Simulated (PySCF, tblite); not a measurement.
# C₃H₈BS₂−: geometry, infrared bands and NMR shifts

Aim: predict the infrared bands and NMR shifts of C₃H₈BS₂− (`[BH3-]SC(=C)SC`).

The runs use tblite 0.8.0 and PySCF 2.14.0, with density-fitted response routines of our own; the level of theory stands in each step. All values are computed, except where a source is named. Atoms are numbered from 0 throughout.

## (1) The molecule as given

14 atoms, charge -1, multiplicity 1; geometry from: force field or distance geometry start.

Bonds of the start (Å): B0–S1 1.91, S1–C2 1.79, C2–C3 1.32, C2–S4 1.80, S4–C5 1.83, B0–H6 1.19, B0–H7 1.18, B0–H8 1.19, C3–H9 1.09, C3–H10 1.09, C5–H11 1.11, C5–H12 1.11, C5–H13 1.11.

## (2) Relaxing the molecule with GFN2-xTB

What the job is given:

```
{"job": {"kind": "relax", "xc": "GFN2-xTB", "basis": "xTB"}, "charge": -1, "multiplicity": 1}
B      2.557900    -0.330600     0.096100
S      1.058400    -0.762700    -1.007500
C     -0.137600    -0.231000     0.218500
C     -0.641900    -1.084200     1.095800
S     -0.697700     1.481600     0.221400
C     -2.055500     1.175200    -0.964500
H      2.508500    -0.952800     1.105000
H      3.561100    -0.586700    -0.479600
H      2.543400     0.834100     0.348400
H     -0.319400    -2.128000     1.112300
H     -1.378500    -0.772900     1.834700
H     -2.768000     0.435900    -0.535900
H     -2.592500     2.128800    -1.143200
H     -1.638700     0.792800    -1.923700
```

Command:

```
$ OMP_NUM_THREADS=1 python probes_run.py task.json out
```

The driver reads the jobs from task.json and runs them one after another.

The log of the run:

```text
step      E/eV     max force
  0    -501.53343    1.113
  1    -501.60984    0.683
  2    -501.65754    0.560
  3    -501.66733    0.306
  4    -501.67532    0.191
  5    -501.67890    0.139
  6    -501.68061    0.120
  7    -501.68220    0.095
  8    -501.68373    0.109
  9    -501.68544    0.134
 10    -501.68696    0.131
 11    -501.68825    0.143
 12    -501.68933    0.113
 13    -501.69033    0.109
 14    -501.69115    0.098
 15    -501.69176    0.066
 16    -501.69234    0.083
 17    -501.69316    0.105
 18    -501.69448    0.156
 19    -501.69640    0.178
 20    -501.69875    0.170
 21    -501.70112    0.143
 22    -501.70322    0.132
 23    -501.70534    0.151
 24    -501.70780    0.179
 25    -501.71046    0.152
 26    -501.71327    0.177
 27    -501.71627    0.186
 28    -501.71950    0.180
 29    -501.72321    0.240
 30    -501.72697    0.212
 31    -501.72942    0.165
 32    -501.73039    0.139
 33    -501.73226    0.136
 34    -501.73381    0.124
 35    -501.73626    0.096
 36    -501.73892    0.112
 37    -501.74194    0.113
 38    -501.74482    0.117
 39    -501.74814    0.139
 40    -501.75175    0.210
 41    -501.74320    0.352
 42    -501.75702    0.156
 43    -501.75948    0.151
 44    -501.76982    0.178
 45    -501.77407    0.194
 46    -501.78611    0.180
 47    -501.79180    0.207
 48    -501.79866    0.225
 49    -501.80338    0.204
 50    -501.80914    0.195
 51    -501.81470    0.227
 52    -501.81801    0.200
 53    -501.82300    0.181
 54    -501.82650    0.157
 55    -501.83072    0.139
 56    -501.83435    0.202
 57    -501.83878    0.243
 58    -501.84190    0.191
 59    -501.84482    0.122
 60    -501.84664    0.108
 61    -501.84885    0.112
 62    -501.85140    0.126
 63    -501.85397    0.167
 64    -501.85583    0.133
 65    -501.85715    0.142
 66    -501.85846    0.128
 67    -501.86023    0.112
 68    -501.86192    0.108
 69    -501.86490    0.129
 70    -501.86769    0.147
 71    -501.87105    0.133
 72    -501.87427    0.136
 73    -501.87656    0.111
 74    -501.87813    0.300
 75    -501.88104    0.186
 76    -501.88403    0.078
 77    -501.88645    0.129
 78    -501.88755    0.169
 79    -501.88880    0.133
 80    -501.89055    0.105
 81    -501.89226    0.115
 82    -501.89323    0.204
 83    -501.89769    0.156
 84    -501.90188    0.180
 85    -501.90159    0.411
 86    -501.91126    0.192
 87    -501.91485    0.191
 88    -501.91474    0.495
 89    -501.92189    0.123
 90    -501.92388    0.195
 91    -501.92744    0.214
 92    -501.92909    0.125
 93    -501.93039    0.076
 94    -501.93120    0.084
 95    -501.93180    0.060
 96    -501.93226    0.049
 97    -501.93253    0.055
 98    -501.93286    0.054
 99    -501.93326    0.056
100    -501.93372    0.061
101    -501.93404    0.055
102    -501.93430    0.065
103    -501.93452    0.049
104    -501.93475    0.028
105    -501.93486    0.028
106    -501.93495    0.018
107    -501.93503    0.023
108    -501.93515    0.027
109    -501.93533    0.038
110    -501.93560    0.046
111    -501.93595    0.054
112    -501.93644    0.066
113    -501.93723    0.078
114    -501.93831    0.094
115    -501.93951    0.090
116    -501.94049    0.117
117    -501.94154    0.105
118    -501.94245    0.096
119    -501.94315    0.061
120    -501.94348    0.034
121    -501.94360    0.018
122    -501.94366    0.013
123    -501.94369    0.011
124    -501.94370    0.007
```

The steps of the relaxation: (not every step is listed)

| step | energy from step 0 (eV) | largest force (eV/Å) |
| --- | --- | --- |
| 0 | 0.0000 | 1.1129 |
| 1 | -0.0764 | 0.6834 |
| 2 | -0.1241 | 0.5597 |
| 3 | -0.1339 | 0.3064 |
| 4 | -0.1419 | 0.1915 |
| 5 | -0.1455 | 0.1393 |
| 6 | -0.1472 | 0.1201 |
| 7 | -0.1488 | 0.0949 |
| 8 | -0.1503 | 0.1092 |
| 19 | -0.1630 | 0.1778 |
| 30 | -0.1935 | 0.2124 |
| 41 | -0.2098 | 0.3523 |
| 52 | -0.2846 | 0.1996 |
| 63 | -0.3205 | 0.1670 |
| 74 | -0.3447 | 0.3003 |
| 85 | -0.3682 | 0.4113 |
| 96 | -0.3988 | 0.0489 |
| 107 | -0.4016 | 0.0235 |
| 118 | -0.4090 | 0.0964 |
| 119 | -0.4097 | 0.0613 |
| 120 | -0.4101 | 0.0341 |
| 121 | -0.4102 | 0.0178 |
| 122 | -0.4102 | 0.0126 |
| 123 | -0.4103 | 0.0108 |
| 124 | -0.4103 | 0.0075 |

Distances of close pairs at the start and the end, largest changes first:

| bond | before (Å) | after (Å) | change (Å) |
| --- | --- | --- | --- |
| S1–C2 | 1.793 | 1.734 | -0.060 |
| B0–S1 | 1.911 | 1.962 | +0.051 |
| C5–H11 | 1.113 | 1.086 | -0.027 |
| C5–H13 | 1.114 | 1.087 | -0.027 |
| C5–H12 | 1.109 | 1.088 | -0.021 |
| C3–H9 | 1.093 | 1.075 | -0.018 |
| B0–H7 | 1.185 | 1.201 | +0.016 |
| B0–H6 | 1.186 | 1.202 | +0.016 |

The final coordinates are the input of the step that follows.

## (3) Infrared spectrum with GFN2-xTB

What the job is given:

```
{"job": {"kind": "ir", "xc": "GFN2-xTB", "basis": "xTB"}, "charge": -1, "multiplicity": 1}
B      2.424942    -0.505337    -0.014733
S      0.681018    -0.415170    -0.909933
C     -0.495834    -0.475333     0.361678
C     -0.287002    -0.793256     1.638199
S     -2.203011    -0.152091    -0.114975
C     -2.003315     1.246449    -1.255408
H      2.511551    -1.584638     0.507672
H      3.200827    -0.372500    -0.921960
H      2.462369     0.408818     0.764051
H      0.694718    -1.062625     1.982152
H     -1.095363    -0.799013     2.351603
H     -2.863448     1.260996    -1.917543
H     -1.944968     2.171398    -0.686200
H     -1.083162     1.071828    -1.806769
```

The log of the run:

```text
mode    cm-1     km/mol
  1      36.9      2.08
  2      54.0      7.77
  3     104.6      0.89
  4     175.9      1.81
  5     196.7      1.57
  6     232.9      9.19
  7     287.7      1.25
  8     343.7      1.72
  9     442.2      3.73
 10     507.3      9.17
 11     578.7      4.36
 12     633.7      0.17
 13     731.8     11.71
 14     745.1     38.06
 15     769.9     22.90
 16     829.7     32.84
 17     841.0     18.33
 18     948.0     28.89
 19     954.5      5.15
 20    1056.7     76.02
 21    1106.3    481.44
 22    1243.3     78.11
 23    1253.1     88.30
 24    1292.6      2.82
 25    1374.2     11.22
 26    1439.8     10.81
 27    1454.2      0.65
 28    1610.8     93.47
 29    2317.4    372.35
 30    2331.6    278.28
 31    2383.6    244.72
 32    3000.9     23.25
 33    3013.1     15.18
 34    3040.6     15.07
 35    3078.1     38.53
 36    3141.1     25.72
```

The strongest bands and the atoms that carry them (share of the mass-weighted mode):

| cm⁻¹ | km/mol | atoms |
| --- | --- | --- |
| 1057 | 76.0 | H9 28 %, C2 28 %, H10 23 %, C3 19 % |
| 1106 | 481.4 | H8 30 %, H6 28 %, H7 28 %, B0 13 % |
| 1243 | 78.1 | H8 54 %, H6 21 %, H7 17 % |
| 1253 | 88.3 | H7 45 %, H6 41 % |
| 1611 | 93.5 | C2 47 %, C3 46 % |
| 2317 | 372.4 | H6 65 %, H8 23 % |
| 2332 | 278.3 | H8 45 %, H7 38 % |
| 2384 | 244.7 | H7 52 %, H8 25 %, H6 21 % |

## (4) Nuclear shieldings: PBE0/pcSseg-1

The job, as its differences from that of step 3:

```diff
@@ -1,2 +1,2 @@
-{"job": {"kind": "ir", "xc": "GFN2-xTB", "basis": "xTB"}, "charge": -1, "multiplicity": 1}
+{"job": {"kind": "nmr", "xc": "PBE0", "basis": "pcSseg-1"}, "charge": -1, "multiplicity": 1}
 B      2.424942    -0.505337    -0.014733
```

Method: GIAO PBE0/pcSseg-1 NMR shielding, non-relativistic, gas phase.

The log of the run:

```text
coarse grid: 12552 points
cycle   1  E = -939.7676116956  dE =  4.332e-01  |g| = 4.577e-01  |ddm| = 3.470e+00
cycle   2  E = -939.7691094570  dE = -1.498e-03  |g| = 4.909e-01  |ddm| = 1.381e+00
cycle   3  E = -939.8399633554  dE = -7.085e-02  |g| = 9.895e-02  |ddm| = 6.678e-01
cycle   4  E = -939.8423606353  dE = -2.397e-03  |g| = 3.849e-02  |ddm| = 1.624e-01
cycle   5  E = -939.8427211843  dE = -3.605e-04  |g| = 1.063e-02  |ddm| = 4.906e-02
cycle   6  E = -939.8427503726  dE = -2.919e-05  |g| = 2.173e-03  |ddm| = 1.562e-02
cycle   7  E = -939.8427513897  dE = -1.017e-06  |g| = 4.718e-04  |ddm| = 2.676e-03
final grid: 111304 points
cycle   8  E = -939.8845114294  dE = -2.854e-05  |g| = 9.139e-03  |ddm| = 3.050e-02
cycle   9  E = -939.8844972628  dE =  1.417e-05  |g| = 1.168e-02  |ddm| = 1.972e-02
cycle  10  E = -939.8845324688  dE = -3.521e-05  |g| = 1.124e-03  |ddm| = 1.300e-02
cycle  11  E = -939.8845328560  dE = -3.872e-07  |g| = 2.653e-04  |ddm| = 1.975e-03
cycle  12  E = -939.8845328752  dE = -1.924e-08  |g| = 6.514e-05  |ddm| = 3.603e-04
cycle  13  E = -939.8845328762  dE = -1.027e-09  |g| = 1.966e-05  |ddm| = 9.376e-05
cycle  14  E = -939.8845328764  dE = -1.171e-10  |g| = 4.816e-06  |ddm| = 3.568e-05
converged SCF energy = -939.8845328764

GIAO shielding tensors (ppm)
atom      isotropic    diamagn.    paramagn.     s11        s22        s33       span
  0 B      133.360     189.286     -55.925    119.654    127.685    152.742     33.088
  1 S      529.151    1058.205    -529.055    281.161    539.371    766.919    485.759
  2 C       21.835     260.585    -238.750    -90.201     40.285    115.420    205.621
  3 C       80.655     252.720    -172.065    -19.362    105.660    155.667    175.030
  4 S      465.729    1056.478    -590.750    290.515    380.232    726.439    435.924
  5 C      167.024     250.569     -83.545    151.357    163.160    186.554     35.197
  6 H       29.952      31.030      -1.078     26.603     28.067     35.186      8.584
  7 H       30.139      30.887      -0.748     27.031     28.360     35.026      7.996
  8 H       30.221      30.799      -0.578     26.396     28.630     35.637      9.241
  9 H       26.641      32.077      -5.436     22.712     25.070     32.142      9.430
 10 H       26.569      31.783      -5.214     23.301     24.764     31.641      8.340
 11 H       30.537      29.526       1.011     25.691     27.766     38.154     12.463
 12 H       29.918      30.413      -0.494     24.548     27.554     37.653     13.105
 13 H       27.314      30.413      -3.099     20.172     28.790     32.979     12.808
```

Wall time 54 s (1 thread of Intel Xeon at 2.70GHz, shared host); peak memory 0.74 GiB.

Shifts follow as δ = σ(reference) − σ, with reference shieldings (ppm) from runs at the same level and on the same kind of geometry: 1H TMS 31.72, 13C TMS 186.9, 11B BF3·OEt2 100.1, 33S CS2 504. The references are single molecules in the gas phase. Atoms listed in one row are averaged.

| atoms | environment | σ (ppm) | δ (ppm) |
| --- | --- | --- | --- |
| C2 | fully substituted alkene carbon | 21.8 | 165.1 |
| C3 | terminal =CH2 carbon | 80.7 | 106.3 |
| C5 | methyl carbon bonded to S | 167.0 | 19.9 |
| H10 | hydrogen on a terminal =CH2 carbon | 26.57 | 5.15 |
| H9 | hydrogen on a terminal =CH2 carbon | 26.64 | 5.08 |
| H11, H12, H13 | hydrogen on a methyl carbon bonded to S | 29.26 | 2.46 |
| H6, H7, H8 | hydrogen on a boron bonded to S | 30.10 | 1.61 |
| B0 | boron bonded to S, 3 H | 133.4 | -33.3 |
| S4 | sulfide sulfur | 466 | 38 |
| S1 | sulfur bonded to C, B | 529 | -25 |

The run also stored atomic charges by several schemes (e):

| atoms | Mulliken | IAO | Hirshfeld | ESP fit |
| --- | --- | --- | --- | --- |
| B0 | -0.17 | -0.54 | -0.18 | -0.10 |
| S1 | -0.17 | -0.02 | -0.11 | -0.29 |
| C2 | -0.43 | -0.20 | -0.04 | 0.20 |
| C3 | -0.11 | -0.41 | -0.18 | -0.46 |
| S4 | -0.05 | 0.06 | -0.06 | -0.31 |
| C5 | -0.37 | -0.51 | -0.14 | -0.22 |

Mayer bond orders: B0–S1 0.77, S1–C2 1.12, C2–C3 1.80, C2–S4 0.97, S4–C5 0.99.

## (5) Results

| quantity | value |
| --- | --- |
| strongest single infrared mode (GFN2-xTB) | 1106 cm⁻¹, 481 km/mol |
| zero-point energy (GFN2-xTB) | 62.3 kcal/mol |
| 13C shifts against TMS (PBE0/pcSseg-1) | 165.1, 106.3, 19.9 ppm |
| 1H shifts against TMS (PBE0/pcSseg-1, means over atoms taken as alike) | 5.15, 5.08, 2.46, 1.61 ppm |
| 11B shifts against BF3·OEt2 (PBE0/pcSseg-1) | -33.3 ppm |
| 33S shifts against CS2 (PBE0/pcSseg-1) | 38, -25 ppm |

In words: Over 124 steps the energy fell by 0.410 eV; of the close pairs, S1–C2 changed most, 1.793 to 1.734 Å. All 36 modes are real, so the xTB geometry is a minimum. The strongest single mode, at 1106 cm⁻¹, moves mainly H8, H6 and H7. Unscaled tight-binding wavenumbers are off by several per cent, some by more. Its intensities can rank the bands wrongly. At PBE0/pcSseg-1: The widest tensor belongs to S1: span 486 ppm, with a paramagnetic part of -529 ppm.
